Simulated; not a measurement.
**Mg2Ge: how the settings move a single-point run**

Aim: see which settings change the result for Mg2Ge, by how much, and at what cost.

Program: an electronic-structure code. Level of theory: reference: DFT, HSE06, plane waves, PAW. These are calculated values, not measurements.

3 further runs of the same task are left out: 1 for a known fault of the program, 2 that didn't finish.

**1. Starting point**

The structure is cubic, space group Fm-3m (No. 225). Conventional cell: a = 6.366 Å, b = 6.366 Å, c = 6.366 Å, α = 90.00°, β = 90.00°, γ = 90.00°. Ge (site symmetry m-3m) has 8 Mg at 2.76 Å as nearest neighbours. Around Mg (site symmetry -43m) lie 4 Ge at 2.76 Å.

As a file:

```cif
data_structure
_symmetry_space_group_name_H-M 'Fm-3m'
_symmetry_Int_Tables_number 225
_cell_length_a 6.3662
_cell_length_b 6.3662
_cell_length_c 6.3662
_cell_angle_alpha 90.000
_cell_angle_beta 90.000
_cell_angle_gamma 90.000
_cell_volume 258.01
loop_
_atom_site_label
_atom_site_type_symbol
_atom_site_symmetry_multiplicity
_atom_site_Wyckoff_symbol
_atom_site_fract_x
_atom_site_fract_y
_atom_site_fract_z
_atom_site_occupancy
Ge1 Ge 4 a 0.00000 0.00000 0.00000 1
Mg1 Mg 8 c 0.25000 0.75000 0.75000 1
```

**2. Reference**

The input, input.yaml:

```yaml
crystal:
  lattice:
    - [0.0, 3.1831012372, 3.1831012372]
    - [3.1831012372, 0.0, 3.1831012372]
    - [3.1831012372, 3.1831012372, 0.0]
  atoms:
    - { symbol: Ge, position: [0.0, 0.0, 0.0] }
    - { symbol: Mg, position: [0.25, 0.25, 0.25] }
    - { symbol: Mg, position: [0.75, 0.75, 0.75] }
kpoints:
  mp_grid: { grid: [4, 4, 4] }
hamiltonian:
  xc: hse06
scf:
  occupations: { method: fermi_dirac, width: 0.02 }
  n_extra_bands: 4
output:
  forces: true
  stress: true
  eigenvalues: true
```

On the command line:

```console
dft run input.yaml --threads 4 --pin off --max-ram 3686MiB --backend cpu --events-out ev --progress --plain --runs-dir out
```

What it wrote (excerpt; [...] marks lines left out):

```text
Warning: output.stress: scf.convergence.dr2_threshold = 1e-7 eV (the SCF's general default) is looser than the 3e-10 eV advised for a printed stress (1e-10 eV for each atom of the cell: 3). What an SCF threshold leaves in a stress goes as its square root, and in the free energy as the [...]
Warning: output.stress: scf.exx.energy_threshold = 1e-6 eV is looser than the 3e-8 eV advised for a stress under a hybrid functional (1e-8 eV for each atom of the cell: 3). Every SCF of the exchange loop can meet its threshold on dr2 while the loop round them stops early: no threshold on [...]
Warning: RAYON_NUM_THREADS=4 ignored (pool sized by the plan → 4); use --threads N
scf.n_extra_bands = 4 over 17 filled bands (N_el = 34.0): the run solves 21 bands
[...]
Pseudopotentials: kind: paw
Pseudopotential: Ge, paw, valence charge 14, recommended cutoff 420 eV (normal), Ge.paw
Pseudopotential: Mg, paw, valence charge 10, recommended cutoff 420 eV (normal), Mg.paw
Functional definition: HSE06
[...]
Crystal: 3 atoms, lattice volume = 64.503 Å³
Basis set: ecut = 420 eV, 1243 PW (Γ), exchange–correlation on 64×64×64 points (8 copies of the dense FFT grid, shifted against one another)
Bands: 21, of which v1, the nominal top of the filled ones, is band 17 counted from 1 (16 counted from 0)
Symmetry: 48 space group operations
Space group: Fm-3m (ITA 225), of the structure as read, at distance tolerance 4.0e-5 Å
k-points: 8 of 64
[...]
SCF iter   1: F=—  HF=-8143.231672 eV  |F-HF|=—  |Δ(HF+E_count)|=         —  Δρ=2.83e-3  dr2=1.42e-2  ethr=1.77e-3  ⟨swp⟩=8.2  Hψ=696  notcnv=0
[...]
Frozen-core exchange: fock
[...]
SCF 2 stopped early in 6 iterations: F = -8144.812448 eV  dr2 = 3.73e-6
hybrid outer 1: dexx = +6.693e-3 eV, tail = 7.19e-5 eV
[...]
Frozen-core exchange: fock
[...]
SCF iter   4: F=-8144.812486 eV  HF=-8144.812486 eV  |F-HF|=3.07e-10  |Δ(HF+E_count)|=   4.49e-9  Δρ=2.04e-6  dr2=1.76e-9  ethr=5.55e-11  ⟨swp⟩=3.0  Hψ=375  notcnv=0
[...]
hybrid outer 2: dexx = +3.781e-7 eV, tail = 3.25e-8 eV, Δε = 8.68e-3 eV (about 3.78e-4 eV left of the loop's levels)
hybrid SCF converged: 2 outer / 10 inner (+8 warm-up), last move |dexx| = 3.78e-7 eV, tail = 3.25e-8 eV
Stability not checked: this state was not tested for a lower state beside it, because the functional holds exact exchange (a hybrid, or Hartree-Fock), whose exchange loop this test does not read (fock_operator; see scf.lower_state_search)
Free energy (F): -8144.812486 eV
Frozen-core exchange: fock
[...]
E sigma→0 (E₀):  -8144.812486 eV
Entropy (-TS):   -0.000000 eV (-0.000 meV/atom)
Fermi energy:    6.987851 eV
[...]
--- Forces (eV/Å), atoms counted from 1 ---
  atom   1  Ge     0.00000000    -0.00000000    -0.00000000
  atom   2  Mg    -0.00000000    -0.00000000     0.00000000
  atom   3  Mg    -0.00000000    -0.00000000     0.00000000
[...]
--- Stress (GPa, compression-positive) ---
        0.290061       0.000000      -0.000000
        0.000000       0.290061       0.000000
        0.000000       0.000000       0.290061
  P = ⅓ Tr σ = 0.2901 GPa (2.901 kbar)
--- Band table (eV; the first three rows and the last of 8) ---
  k-point 0: bands = ["-74.6883", "-74.6851", "-39.5838", "-39.5838", "-39.5838", "-39.5703", "-39.5703", "-39.5703", "-19.9324", "-19.9324", "-19.9324", "-19.9185", "-19.9185", "-4.1201", "6.7295", "6.7295", "6.7295", "8.5207", "10.1342", "10.1342", "10.1342"]
[...]
```

It took 4.5 s on 4 threads of an Arm CPU, shared host; peak memory 0.7 GiB.

**3. Variant: exchange pbe, correlation pbe, coeff 0.3, omega 0.2078**

Edit input.yaml of step 2 so:

```diff
@@ -12,3 +12,6 @@
 hamiltonian:
-  xc: hse06
+  xc:
+    exchange: pbe
+    correlation: pbe
+    exx: { coeff: 0.3, omega: 0.2078 }
 scf:
```

On the command line:

```console
dft run input.yaml --threads 4 --pin off --max-ram 3686MiB --backend cpu --events-out ev --progress --plain --runs-dir out
```

What it wrote (excerpt; [...] marks lines left out):

```text
Warning: output.stress: scf.convergence.dr2_threshold = 1e-7 eV (the SCF's general default) is looser than the 3e-10 eV advised for a printed stress (1e-10 eV for each atom of the cell: 3). What an SCF threshold leaves in a stress goes as its square root, and in the free energy as the [...]
Warning: output.stress: scf.exx.energy_threshold = 1e-6 eV is looser than the 3e-8 eV advised for a stress under a hybrid functional (1e-8 eV for each atom of the cell: 3). Every SCF of the exchange loop can meet its threshold on dr2 while the loop round them stops early: no threshold on [...]
Warning: RAYON_NUM_THREADS=4 ignored (pool sized by the plan → 4); use --threads N
scf.n_extra_bands = 4 over 17 filled bands (N_el = 34.0): the run solves 21 bands
[...]
Pseudopotentials: kind: paw
Pseudopotential: Ge, paw, valence charge 14, recommended cutoff 420 eV (normal), Ge.paw
Pseudopotential: Mg, paw, valence charge 10, recommended cutoff 420 eV (normal), Mg.paw
Functional definition: unnamed
[...]
Crystal: 3 atoms, lattice volume = 64.503 Å³
Basis set: ecut = 420 eV, 1243 PW (Γ), exchange–correlation on 64×64×64 points (8 copies of the dense FFT grid, shifted against one another)
[...]
Frozen-core exchange: fock
[...]
SCF iter   2: F=-8145.146240 eV  HF=-8145.146240 eV  |F-HF|=1.96e-10  |Δ(HF+E_count)|=  8.29e-10  Δρ=1.36e-6  dr2=5.84e-10  ethr=9.19e-12  ⟨swp⟩=4.0  Hψ=431  notcnv=0
[...]
hybrid outer 3: dexx = +4.067e-10 eV, tail = 1.34e-9 eV, Δε = 4.16e-5 eV (about 1.54e-5 eV left of the loop's levels), ΔF = 3.70e-17 eV/Å (tail 2.11e-4)
hybrid SCF converged: 3 outer / 12 inner (+8 warm-up), last move |dexx| = 4.07e-10 eV, tail = 1.34e-9 eV
Stability not checked: this state was not tested for a lower state beside it, because the functional holds exact exchange (a hybrid, or Hartree-Fock), whose exchange loop this test does not read (fock_operator; see scf.lower_state_search)
Free energy (F): -8145.146240 eV
Frozen-core exchange: fock
[...]
E sigma→0 (E₀):  -8145.146240 eV
Entropy (-TS):   -0.000000 eV (-0.000 meV/atom)
Fermi energy:    6.968208 eV
[...]
--- Forces (eV/Å), atoms counted from 1 ---
  atom   1  Ge     0.00000000     0.00000000     0.00000000
  atom   2  Mg     0.00000000     0.00000000     0.00000000
  atom   3  Mg     0.00000000     0.00000000     0.00000000
[...]
--- Stress (GPa, compression-positive) ---
        0.127791       0.000000      -0.000000
        0.000000       0.127791       0.000000
       -0.000000       0.000000       0.127791
  P = ⅓ Tr σ = 0.1278 GPa (1.278 kbar)
--- Band table (eV; the first three rows and the last of 8) ---
[... band rows left out ...]
[...]
```

It took 5 s on 4 threads of an Arm CPU, shared host; peak memory 0.65 GiB.

After a change of functional the difference of the totals has no physical meaning; the gap on the mesh goes from 0.52 to 0.60 eV.

**4. Variant: exchange pbe, correlation pbe, coeff 0.05, omega 0.3**

Edit input.yaml of step 2 so:

```diff
@@ -12,3 +12,3 @@
 hamiltonian:
-  xc: hse06
+  xc: { exchange: pbe, correlation: pbe, exx: { coeff: 0.05, omega: 0.3 } }
 scf:
```

On the command line:

```console
dft run input.yaml --threads 4 --pin off --max-ram 3686MiB --backend cpu --events-out ev --progress --plain --runs-dir out
```

What it wrote (excerpt; [...] marks lines left out):

```text
Warning: output.stress: scf.convergence.dr2_threshold = 1e-7 eV (the SCF's general default) is looser than the 3e-10 eV advised for a printed stress (1e-10 eV for each atom of the cell: 3). What an SCF threshold leaves in a stress goes as its square root, and in the free energy as the [...]
Warning: output.stress: scf.exx.energy_threshold = 1e-6 eV is looser than the 3e-8 eV advised for a stress under a hybrid functional (1e-8 eV for each atom of the cell: 3). Every SCF of the exchange loop can meet its threshold on dr2 while the loop round them stops early: no threshold on [...]
Warning: RAYON_NUM_THREADS=4 ignored (pool sized by the plan → 4); use --threads N
scf.n_extra_bands = 4 over 17 filled bands (N_el = 34.0): the run solves 21 bands
[...]
Pseudopotentials: kind: paw
Pseudopotential: Ge, paw, valence charge 14, recommended cutoff 420 eV (normal), Ge.paw
Pseudopotential: Mg, paw, valence charge 10, recommended cutoff 420 eV (normal), Mg.paw
Functional definition: unnamed
[...]
Crystal: 3 atoms, lattice volume = 64.503 Å³
Basis set: ecut = 420 eV, 1243 PW (Γ), exchange–correlation on 64×64×64 points (8 copies of the dense FFT grid, shifted against one another)
[...]
hybrid outer 1: dexx = +4.780e-5 eV, tail = 1.25e-7 eV
[...]
Frozen-core exchange: fock
[...]
SCF iter   2: F=-8143.524209 eV  HF=-8143.524209 eV  |F-HF|=3.91e-11  |Δ(HF+E_count)|=   8.91e-9  Δρ=1.15e-6  dr2=7.65e-10  ethr=6.28e-11  ⟨swp⟩=4.0  Hψ=463  notcnv=0
[...]
hybrid outer 2: dexx = +5.422e-10 eV, tail = 1.61e-9 eV, Δε = 2.20e-4 eV (about 3.47e-5 eV left of the loop's levels)
hybrid SCF converged: 2 outer / 8 inner (+7 warm-up), last move |dexx| = 5.42e-10 eV, tail = 1.61e-9 eV
Stability not checked: this state was not tested for a lower state beside it, because the functional holds exact exchange (a hybrid, or Hartree-Fock), whose exchange loop this test does not read (fock_operator; see scf.lower_state_search)
Free energy (F): -8143.524209 eV
Frozen-core exchange: fock
[...]
E sigma→0 (E₀):  -8143.524031 eV
Entropy (-TS):   -0.000355 eV (-0.118 meV/atom)
Fermi energy:    7.064663 eV
[...]
--- Forces (eV/Å), atoms counted from 1 ---
  atom   1  Ge     0.00000000    -0.00000000     0.00000000
  atom   2  Mg     0.00000000    -0.00000000    -0.00000000
  atom   3  Mg     0.00000000     0.00000000     0.00000000
[...]
--- Stress (GPa, compression-positive) ---
        1.030956       0.000000      -0.000000
        0.000000       1.030956      -0.000000
       -0.000000      -0.000000       1.030956
  P = ⅓ Tr σ = 1.0310 GPa (10.310 kbar)
--- Band table (eV; the first three rows and the last of 8) ---
[... band rows left out ...]
[...]
```

Wall time 4.2 s (4 threads of an Arm CPU, shared host); peak memory 0.69 GiB.

Total energies don't compare across a change of functional; the pressure goes from 0.3 to 1.0 GPa and the gap on the mesh goes from 0.52 to 0.16 eV. At this fixed cell a higher pressure means that this functional prefers a larger volume than the reference.

[end of part 1 of 2]
